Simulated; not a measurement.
**Ba3Cr: one candidate structure**

Where does Ba3Cr go from the start given, Cu3Au (L1_2) type (Pm-3m, No. 221)?

Program: an electronic-structure code. Level of theory: DFT PBE, scalar-relativistic, plane waves, PAW. These are calculated values, not measurements.

## (1) The system as given

It takes space group Pm-3m (No. 221, cubic). The conventional cell has a = 4.958 Å, b = 4.958 Å, c = 4.958 Å, α = 90.00°, β = 90.00°, γ = 90.00°. Around Ba (site symmetry 4/mmm) lie 8 Ba at 3.51 Å and 4 Cr at 3.51 Å. Cr (site symmetry m-3m) has 12 Ba at 3.51 Å as nearest neighbours.

Structure file:

```
CELL_PARAMETERS angstrom
4.95803 0.00000 0.00000
0.00000 4.95803 0.00000
0.00000 0.00000 4.95803
ATOMIC_POSITIONS crystal
Ba 0.00000 0.50000 0.50000
Ba 0.50000 0.00000 0.50000
Ba 0.50000 0.50000 0.00000
Cr 0.00000 0.00000 0.00000
```

## (2) Quick check of gap, pressure and forces

input.yaml reads:

```yaml
crystal:
  lattice:
    - [4.9580346068, 0.0, 0.0]
    - [0.0, 4.9580346068, 0.0]
    - [0.0, 0.0, 4.9580346068]
  atoms:
    - { symbol: Ba, position: [0.0, 0.5, 0.5] }
    - { symbol: Ba, position: [0.5, 0.0, 0.5] }
    - { symbol: Ba, position: [0.5, 0.5, 0.0] }
    - { symbol: Cr, position: [0.0, 0.0, 0.0], spin: 3.0 }
basis:
  ecutwfc: 420
kpoints:
  mp_grid: { grid: [4, 4, 4] }
hamiltonian:
  xc: pbe
scf:
  occupations: { method: gaussian, width: 0.1 }
  lower_state_search: "off"
output:
  forces: true
  stress: true
  eigenvalues: true
  populations: true
magnetization:
  spin_polarized: true
```

Command:

```console
> dft run input.yaml --threads 1 --pin off --max-ram 2560MiB --backend cpu --events-out ev --progress --plain --runs-dir out
```

The program printed (excerpt; [...] marks lines left out):

```text
[...]
SCF converged after 17 iterations
an eigenvalue changed by more than its tolerance at an iteration that met the thresholds in force, so the SCF went on 2 times, its first undamped step at iteration 15: the last check found none over its tolerance
Magnetization: 2.2487 μB (23.1243 up, 20.8757 down)
Absolute magnetization: 5.5018 μB (∫|ρ↑−ρ↓|, with the PAW one-centre terms)
Spin contamination: 1.5639 ħ² per cell (⟨S²⟩ above its minimum at these occupations)
Per-site moments (μB) at R_I (Å): [(-0.2918271273238619, 1.4461672053781665), (-0.2918271273238612, 1.4461672053781665), (-0.2918271273238613, 1.4461672053781665), (3.828218294682261, 1.4461672053781665)]
[...]
--- Forces (eV/Å), atoms counted from 1 ---
  atom   1  Ba     0.00000000    -0.00000000     0.00000000
  atom   2  Ba     0.00000000    -0.00000000    -0.00000000
  atom   3  Ba     0.00000000    -0.00000000    -0.00000000
  atom   4  Cr    -0.00000000     0.00000000    -0.00000000
[...]
--- Stress (GPa, compression-positive) ---
        8.487161      -0.000000       0.000000
       -0.000000       8.487161      -0.000000
        0.000000      -0.000000       8.487161
  P = ⅓ Tr σ = 8.4872 GPa (84.872 kbar)
--- Band table (eV; the first three rows and the last of 20) ---
[...]
--- Löwdin populations: 4 sites ---
  site symbol       q [e]    m [muB]
     0     Ba      8.6525    -0.1804
     1     Ba      8.6525    -0.1804
     2     Ba      8.6525    -0.1804
     3     Cr     14.7233     4.1661
  spilling = 0.075438 (of n_electrons = 44.000000)
```

Run time: 5.7 s. Hardware: 1 thread of Intel Xeon 6975P-C (Granite Rapids), shared host; peak memory 0.45 GiB.

Per atom:

```
atom  moment in the atom's sphere (μB)  Löwdin electrons
 Ba1                             -0.29              8.65
 Ba2                             -0.29              8.65
 Ba3                             -0.29              8.65
 Cr4                              3.83             14.72
```

The Löwdin counts miss 3.32 of the 44 electrons, which the atomic orbitals do not span, so they are no charges.

From the probe: pressure 8.5 GPa, largest force 0.00 eV/Å, gap on this mesh none (metal). With stress or forces this large, a rough relaxation on a coarse mesh goes ahead of the careful one.

## (3) Rough relaxation on the coarse mesh

input.yaml reads:

```yaml
crystal:
  lattice:
    - [4.9580346068, 0.0, 0.0]
    - [0.0, 4.9580346068, 0.0]
    - [0.0, 0.0, 4.9580346068]
  atoms:
    - { symbol: Ba, position: [0.0, 0.5, 0.5], spin: -0.32 }
    - { symbol: Ba, position: [0.5, 0.0, 0.5], spin: -0.32 }
    - { symbol: Ba, position: [0.5, 0.5, 0.0], spin: -0.32 }
    - { symbol: Cr, position: [0.0, 0.0, 0.0], spin: 4.21 }
basis:
  ecutwfc: 420
kpoints:
  mp_grid: { grid: [4, 4, 4] }
hamiltonian:
  xc: pbe
scf:
  occupations: { method: gaussian, width: 0.1 }
  lower_state_search: "off"
output:
  forces: true
  stress: true
  eigenvalues: true
  populations: true
magnetization:
  spin_polarized: true
relax:
  adjacent_minimum: "off"
  f_tol: 0.04
  max_steps: 70
  cell: { stress_tol: 0.4 }
```

Command:

```console
> dft run input.yaml --threads 1 --pin off --max-ram 2560MiB --backend cpu --events-out ev --progress --plain --runs-dir out
```

The program printed:

```text
Warning: RAYON_NUM_THREADS=1 ignored (pool sized by the plan → 1); use --threads N
Engine: dft, x86_64-unknown-linux-gnu
Pseudopotentials: kind: paw
Pseudopotential: Ba, paw, valence charge 10, recommended cutoff 420 eV (normal), Ba.paw
Pseudopotential: Cr, paw, valence charge 14, recommended cutoff 420 eV (normal), Cr.paw
Functional definition: PBE
  parameter kappa = 0.804
  parameter beta = 0.06672455060314922
  exchange = pbe_x(kappa = kappa, mu = beta*pi^2/3)
  correlation = pbe_c(beta = beta)
Crystal: 4 atoms, lattice volume = 121.879 Å³
Basis set: ecut = 420 eV, 2373 PW (Γ), exchange–correlation on 72×72×72 points (8 copies of the dense FFT grid, shifted against one another)
Bands: 30, of which v1, the nominal top of the filled ones, is band 22 counted from 1 (21 counted from 0)
Symmetry: 48 space group operations
Space group: Pm-3m (ITA 221), of the structure as read, at distance tolerance 5.0e-5 Å
Magnetic group: BNS 221.92 (UNI 1594), of the structure as read, at distance tolerance 5.0e-5 Å
k-points: 10 of 64
Non-local potential: Ba, projectors of the file, l = 0: 3, l = 1: 2, l = 2: 2, l = 3: 2
Non-local potential: Cr, projectors of the file, l = 0: 3, l = 1: 2, l = 2: 3, l = 3: 1
PAW form: soft (Blöchl's): semilocal exchange-correlation on the pseudo side does not see the compensation charge
PAW one-centre angular grid: Ba, 194 points (default); XC on 64 Gauss nodes
PAW one-centre angular grid: Cr, 590 points (default); XC on 64 Gauss nodes
Initial density: superposition of atomic densities (chi_scale 0.1, normalization cell, long waves kept (reshape's long-wave potential 0.00 eV rms))
Starting moments: Σ|m| = 5.17 μB on 4 of 4 sites
Initial wavefunctions: pseudopotential atomic-orbital guess
Functional: x = pbe(κ = 0.804, μ = 0.2195149727645171), c = pbe(β = 0.06672455060314922)
SCF iter   1: F=—  HF=-21235.111546 eV  |F-HF|=—  |Δ(HF+E_count)|=         —  Δρ=2.49e-1 (↑2.49e-1 ↓2.54e-2)  dr2=1.47e2  dr2_m=1.70e1  M=0.371 μB ∫|m|=0.597 μB  β_m=0.30  ethr=3.10e-3  ⟨swp⟩=8.8  Hψ=3138  notcnv=0
preconditioner: auto → Kerker (q_TF=auto, 2.302 Å⁻¹)  [metal: Δε(μ)=0.037 eV  Ē_g=10.822 eV  σ=0.100 eV  W_gap=0.21  n_scr=26 (ndim 8)  ℏωp=18.4 eV  f_vac=0.000  D(μ)=4.79/eV (n_scr^D=32)]
spin=Collinear: Kerker preconditioning applied to the charge; magnetization (m = ρ↑ − ρ↓) channel mixes plain (no charge-response kernel on spin).
SCF iter   2: F=—  HF=-21226.819587 eV  |F-HF|=—  |Δ(HF+E_count)|=    8.29e0  Δρ=1.43e-1 (↑9.06e-2 ↓1.43e-1)  dr2=8.05e1  dr2_m=8.24e-1  M=1.358 μB ∫|m|=2.597 μB  β_m=0.30  ethr=3.10e-3  ⟨swp⟩=5.2  Hψ=2347  notcnv=0  defer=38
SCF iter   3: F=—  HF=-21223.333451 eV  |F-HF|=—  |Δ(HF+E_count)|=    3.49e0  Δρ=5.75e-2 (↑5.75e-2 ↓3.04e-2)  dr2=1.80e1  dr2_m=3.48e-1  M=2.129 μB ∫|m|=2.957 μB  β_m=0.30  ethr=3.10e-3  ⟨swp⟩=5.0  Hψ=1928  notcnv=0  defer=30
SCF iter   4: F=—  HF=-21223.742155 eV  |F-HF|=—  |Δ(HF+E_count)|=   4.09e-1  Δρ=6.80e-2 (↑6.80e-2 ↓5.58e-2)  dr2=2.61e1  dr2_m=6.48e-2  M=1.891 μB ∫|m|=3.495 μB  β_m=1.00  ethr=3.10e-3  ⟨swp⟩=4.0  Hψ=1699  notcnv=0  defer=27
SCF iter   5: F=—  HF=-21222.541793 eV  |F-HF|=—  |Δ(HF+E_count)|=    1.20e0  Δρ=2.22e-2 (↑2.22e-2 ↓1.97e-2)  dr2=3.76e-2  dr2_m=4.87e-1  M=2.165 μB ∫|m|=4.485 μB  β_m=1.00  ethr=3.10e-3  ⟨swp⟩=4.2  Hψ=1554  notcnv=0  defer=29
SCF iter   6: F=—  HF=-21222.657986 eV  |F-HF|=—  |Δ(HF+E_count)|=   1.16e-1  Δρ=7.84e-3 (↑4.59e-3 ↓7.84e-3)  dr2=2.65e-2  dr2_m=4.07e-2  M=2.175 μB ∫|m|=5.043 μB  β_m=1.00  ethr=8.55e-5  ⟨swp⟩=3.1  Hψ=1533  notcnv=0  defer=29
SCF iter   7: F=—  HF=-21222.700563 eV  |F-HF|=—  |Δ(HF+E_count)|=   4.26e-2  Δρ=3.59e-3 (↑2.57e-3 ↓3.59e-3)  dr2=2.93e-3  dr2_m=1.04e-2  M=2.170 μB ∫|m|=5.287 μB  β_m=0.30  ethr=6.02e-5  ⟨swp⟩=2.5  Hψ=1192  notcnv=0  defer=29
Mixer restart at iter 7: flushing history
spin-set hold released at iteration 7 (site moments contracting): the magnetisation degrees of freedom join the quasi-Newton model from the next iteration; the mixer history was flushed
SCF iter   8: F=—  HF=-21222.746949 eV  |F-HF|=—  |Δ(HF+E_count)|=   4.64e-2  Δρ=3.64e-3 (↑3.64e-3 ↓3.00e-3)  dr2=1.74e-3  dr2_m=1.22e-2  M=2.185 μB ∫|m|=5.344 μB  β_m=0.63  ethr=6.66e-6  ⟨swp⟩=2.0  Hψ=1060  notcnv=0  defer=28
SCF iter   9: F=—  HF=-21222.817946 eV  |F-HF|=—  |Δ(HF+E_count)|=   7.10e-2  Δρ=7.31e-3 (↑7.31e-3 ↓3.15e-3)  dr2=1.71e-1  dr2_m=5.11e-3  M=2.190 μB ∫|m|=5.398 μB  β_m=0.46  ethr=3.96e-6  ⟨swp⟩=3.5  Hψ=1377  notcnv=0  defer=28
SCF iter  10: F=—  HF=-21222.800297 eV  |F-HF|=—  |Δ(HF+E_count)|=   1.76e-2  Δρ=1.37e-3 (↑1.37e-3 ↓1.01e-3)  dr2=3.52e-4  dr2_m=1.56e-3  M=2.227 μB ∫|m|=5.492 μB  β_m=0.73  ethr=3.96e-6  ⟨swp⟩=3.2  Hψ=1498  notcnv=0  defer=27
SCF iter  11: F=—  HF=-21222.801195 eV  |F-HF|=—  |Δ(HF+E_count)|=   8.99e-4  Δρ=2.48e-4 (↑2.48e-4 ↓1.03e-4)  dr2=6.45e-5  dr2_m=2.74e-5  M=2.236 μB ∫|m|=5.504 μB  β_m=0.87  ethr=8.00e-7  ⟨swp⟩=2.4  Hψ=1089  notcnv=0  defer=25
SCF iter  12: F=—  HF=-21222.801214 eV  |F-HF|=—  |Δ(HF+E_count)|=   1.93e-5  Δρ=3.74e-5 (↑2.68e-5 ↓3.74e-5)  dr2=4.26e-6  dr2_m=6.91e-7  M=2.239 μB ∫|m|=5.505 μB  β_m=0.93  ethr=1.47e-7  ⟨swp⟩=2.0  Hψ=716  notcnv=0  defer=25
SCF iter  13: F=—  HF=-21222.801218 eV  |F-HF|=—  |Δ(HF+E_count)|=   3.89e-6  Δρ=5.19e-5 (↑5.19e-5 ↓1.64e-5)  dr2=6.29e-6  dr2_m=5.50e-7  M=2.242 μB ∫|m|=5.504 μB  β_m=0.93  ethr=9.69e-9  ⟨swp⟩=2.0  Hψ=1020  notcnv=0  defer=25
iter 14 did not close the SCF: its close was put off for a magnetic moment that had not settled (scf_convergence_deferred on its scf_iter line)
SCF iter  14: F=-21222.801219 eV  HF=-21222.801219 eV  |F-HF|=1.04e-7  |Δ(HF+E_count)|=   3.20e-7  Δρ=7.75e-6 (↑7.75e-6 ↓6.77e-6)  dr2=8.32e-8  dr2_m=4.87e-8  M=2.245 μB ∫|m|=5.504 μB  β_m=0.97  ethr=2.27e-10  ⟨swp⟩=11.3  Hψ=3714  notcnv=0
SCF iter  15: F=-21222.801219 eV  HF=-21222.801219 eV  |F-HF|=1.80e-8  |Δ(HF+E_count)|=   5.00e-7  Δρ=3.48e-6 (↑3.08e-6 ↓3.48e-6)  dr2=1.24e-8  dr2_m=1.04e-8  M=2.247 μB ∫|m|=5.502 μB  ethr=1.89e-10  ⟨swp⟩=3.4  Hψ=2211  notcnv=0
SCF 1 converged in 15 iterations: F = -21222.801219 eV  dr2 = 1.24e-8
relax step   1: F+E_penalty+E_count = -21222.80121922 eV  Δ(F+E_penalty+E_count) = +0.000e0 eV  max|allowed force component| = 1.223e-29 eV/Å  Δτ_max = 0.0000 Å  P = +8.486 GPa  Ω = 121.879 Å³  (15 SCF iters, dr2 threshold 1.00e-7 eV, accepted)
[... from here on, the SCF cycles and remarks between the steps are left out ...]
relax step   2: F+E_penalty+E_count = -21223.55451414 eV  Δ(F+E_penalty+E_count) = -7.533e-1 eV  max|allowed force component| = 1.676e-29 eV/Å  Δτ_max = 0.0000 Å  P = +4.620 GPa  Ω = 140.587 Å³  energy of the carried Pulay correction = -7.083e-4 eV  (11 SCF iters, dr2 threshold 4.00e-7 eV, accepted)
relax step   3: F+E_penalty+E_count = -21223.94913260 eV  Δ(F+E_penalty+E_count) = -3.946e-1 eV  max|allowed force component| = 8.398e-30 eV/Å  Δτ_max = 0.0000 Å  P = +1.969 GPa  Ω = 161.117 Å³  energy of the carried Pulay correction = -1.379e-3 eV  (16 SCF iters, dr2 threshold 4.00e-7 eV, accepted)
relax step   4: F+E_penalty+E_count = -21224.04241733 eV  Δ(F+E_penalty+E_count) = -9.328e-2 eV  max|allowed force component| = 4.289e-30 eV/Å  Δτ_max = 0.0000 Å  P = -0.347 GPa  Ω = 180.643 Å³  energy of the carried Pulay correction = -1.934e-3 eV  (11 SCF iters, dr2 threshold 4.00e-7 eV, accepted)
relax step   5: F+E_penalty+E_count = -21224.14059663 eV  Δ(F+E_penalty+E_count) = -9.818e-2 eV  max|allowed force component| = 2.301e-30 eV/Å  Δτ_max = 0.0000 Å  P = +0.547 GPa  Ω = 180.643 Å³  stress off target by 5.47e-1 GPa  SCF on the basis re-selected at this cell (its energy is not comparable with the rows above)  (9 SCF iters)
relax step   6: F+E_penalty+E_count = -21224.15248245 eV  Δ(F+E_penalty+E_count) = -1.189e-2 eV  max|allowed force component| = 1.284e-29 eV/Å  Δτ_max = 0.0000 Å  P = +0.212 GPa  Ω = 185.804 Å³  energy of the carried Pulay correction = -2.275e-4 eV  (10 SCF iters, dr2 threshold 4.00e-7 eV, accepted)
relax step   7: F+E_penalty+E_count = -21224.15269269 eV  Δ(F+E_penalty+E_count) = -2.102e-4 eV  max|allowed force component| = 9.926e-30 eV/Å  Δτ_max = 0.0000 Å  P = +0.211 GPa  Ω = 185.804 Å³  stress off target by 2.11e-1 GPa  SCF on the basis re-selected at this cell (its energy is not comparable with the rows above)  (5 SCF iters)
basis re-selected at this cell: Δ(F+E_penalty+E_count) = -2.102e-4 eV, ΔP = -0.001 GPa vs the last step (what re-selecting the basis moved, of the pressure what is left beyond the Pulay correction that the steps carried, after the strain that the cell walked since its last selection, with what the two solves' SCF thresholds leave and, on support functions, any second-order correction that the steps lacked; it is no measure of the basis error at this ecutwfc). This SCF's stress stands 2.11e-1 GPa from its target on what of the cell is left free (relax.cell.stress_tol is 4.00e-1 GPa) and its largest allowed force component is 9.93e-30 eV/Å (relax.f_tol is 4.00e-2 eV/Å): within both
SCF converged after 5 iterations
Magnetization: 4.9093 μB (24.4547 up, 19.5453 down)
Absolute magnetization: 5.2414 μB (∫|ρ↑−ρ↓|, with the PAW one-centre terms)
Spin contamination: 0.3600 ħ² per cell (⟨S²⟩ above its minimum at these occupations)
Per-site moments (μB) at R_I (Å): [(0.001013376131382238, 1.6644107277494766), (0.0010133761313819768, 1.6644107277494766), (0.0010133761313813928, 1.6644107277494766), (4.6571450129257395, 1.6644107277494766)]
Free energy (F): -21224.152693 eV
Harris-Foulkes:  -21224.152693 eV  (|F-HF|=3.27e-9)
Internal energy: -21224.116932 eV  (E = F + TS)
E sigma→0 (E₀):  -21224.134812 eV
Entropy (-TS):   -0.035761 eV (-8.940 meV/atom)
Fermi energy:    7.206989 eV
--- Per-component energies (eV) ---
  E_band       = -509.077112
  E_kinetic    = 842.200698
  E_local      = -3272.674414  (includes V_loc(G=0)·N_el)
  E_nonlocal   = 259.561804
  E_hartree    = 1297.568062
  E_xc         = -637.112490
  E_vxc        = -576.105087  (∫ρ·V_xc dr)
  E_paw        = -16879.625702  (= ΣΔE_a)
  E_vpaw       = -357.194973  (= ΣTr[D̂ρ^β])
  E_aug_tail   = 0.000366  (compensation charges beyond the density's cutoff)
  E_ewald      = -2834.035256
  E_smearing   = -0.035761  (= −TS)
  E_closure    = 0.000000  (closes the sum)
  Σ components = -21224.152693   (vs F -21224.152693, Δ=0.00e0)
--- Forces (eV/Å), atoms counted from 1 ---
  atom   1  Ba     0.00000000    -0.00000000    -0.00000000
  atom   2  Ba     0.00000000     0.00000000    -0.00000000
  atom   3  Ba     0.00000000     0.00000000     0.00000000
  atom   4  Cr     0.00000000    -0.00000000    -0.00000000
  max |Σ_I F_I| component: 4.21e-30 eV/Å
--- Stress (GPa, compression-positive) ---
        0.211344      -0.000000       0.000000
       -0.000000       0.211344       0.000000
        0.000000       0.000000       0.211344
  P = ⅓ Tr σ = 0.2113 GPa (2.113 kbar)
--- Band table (eV; the first three rows and the last of 20) ---
  k-point 0 ↑: bands = ["-65.2849", "-36.6709", "-36.6709", "-36.6709", "-21.4902", "-21.3502", "-21.3502", "-7.0315", "-7.0315", "-7.0315", "-6.5217", "-6.5217", "-6.5217", "-6.2968", "-6.2968", "-6.2968", "3.6261", "5.5190", "5.6852", "5.6852", "5.8426", "5.8426", "5.8426", "7.6351", "7.6351", "7.6351", "7.8556", "7.8556", "8.9554", "8.9554"]
[... 3 lines left out ...]
--- Relaxed structure (5 steps of the walk, 5 accepted, 2 SCFs on fresh bases) ---
  F+E_penalty+E_count = -21224.15269269 eV   max|allowed force component| = 9.926e-30 eV/Å   (the final SCF, on the basis selected at the relaxed cell)
  cell:  # Å, volume = 185.8038 Å³
    - [5.706259938285049, 3.322229154067982e-33, 4.49383653690355e-33]
    - [2.295066517061456e-33, 5.70625993828505, 7.0617431294198645e-34]
    - [3.9802552184002877e-33, 5.7777898331617076e-34, 5.70625993828505]
  atoms:
    - { symbol: Ba, position: [-1.497136583887927e-35, 0.49999999999999994, 0.49999999999999994] }
    - { symbol: Ba, position: [0.5, -7.687998673978587e-36, 0.49999999999999994] }
    - { symbol: Ba, position: [0.5, 0.49999999999999994, -4.450946600734063e-36] }
    - { symbol: Cr, position: [-4.4104834498009505e-35, 2.0231575457753154e-36, 8.497261692315005e-36] }
--- Löwdin populations: 4 sites ---
  site symbol       q [e]    m [muB]
     0     Ba      9.1006    -0.0375
     1     Ba      9.1006    -0.0375
     2     Ba      9.1006    -0.0375
     3     Cr     14.4602     4.8305
  spilling = 0.050866 (of n_electrons = 44.000000)
```

It took 33 s on 1 thread of Intel Xeon 6975P-C (Granite Rapids), shared host; peak memory 0.54 GiB.

Relaxation path:

```csv
step,E - E(step 1) (eV/cell),largest force component (eV/Å),pressure (GPa),volume (Å³)
1,0.0000,0.0000,8.49,121.88
2,-0.7533,0.0000,4.62,140.59
3,-1.1479,0.0000,1.97,161.12
4,-1.2412,0.0000,-0.35,180.64
5,-1.3394,0.0000,0.55,180.64
6,-1.3513,0.0000,0.21,185.80
7,-1.3515,0.0000,0.21,185.80
```

Step 1 is the start. Steps 5, 7 each repeat the geometry before them on a plane-wave basis chosen anew, so the energy can jump there without any move.

|  | before | after | change |
| --- | --- | --- | --- |
| a (Å) | 4.958 | 5.706 | +15.1 % |
| b (Å) | 4.958 | 5.706 | +15.1 % |
| c (Å) | 4.958 | 5.706 | +15.1 % |
| volume (Å³/atom) | 30.47 | 46.45 | +52.4 % |
| shortest distance (Å) | 3.506 | 4.035 | +15.1 % |
| space group (0.01 Å) | Pm-3m | Pm-3m | same |

Forces and stress were held to the start's 48 operations: a distortion of lower symmetry was not tested.

By site:

```
atom  moment in the atom's sphere (μB)  Löwdin electrons
 Ba1                              0.00              9.10
 Ba2                              0.00              9.10
 Ba3                              0.00              9.10
 Cr4                              4.66             14.46
```

The Löwdin counts miss 2.24 of the 44 electrons, which the atomic orbitals do not span, so they are no charges.

[end of part 1 of 4]
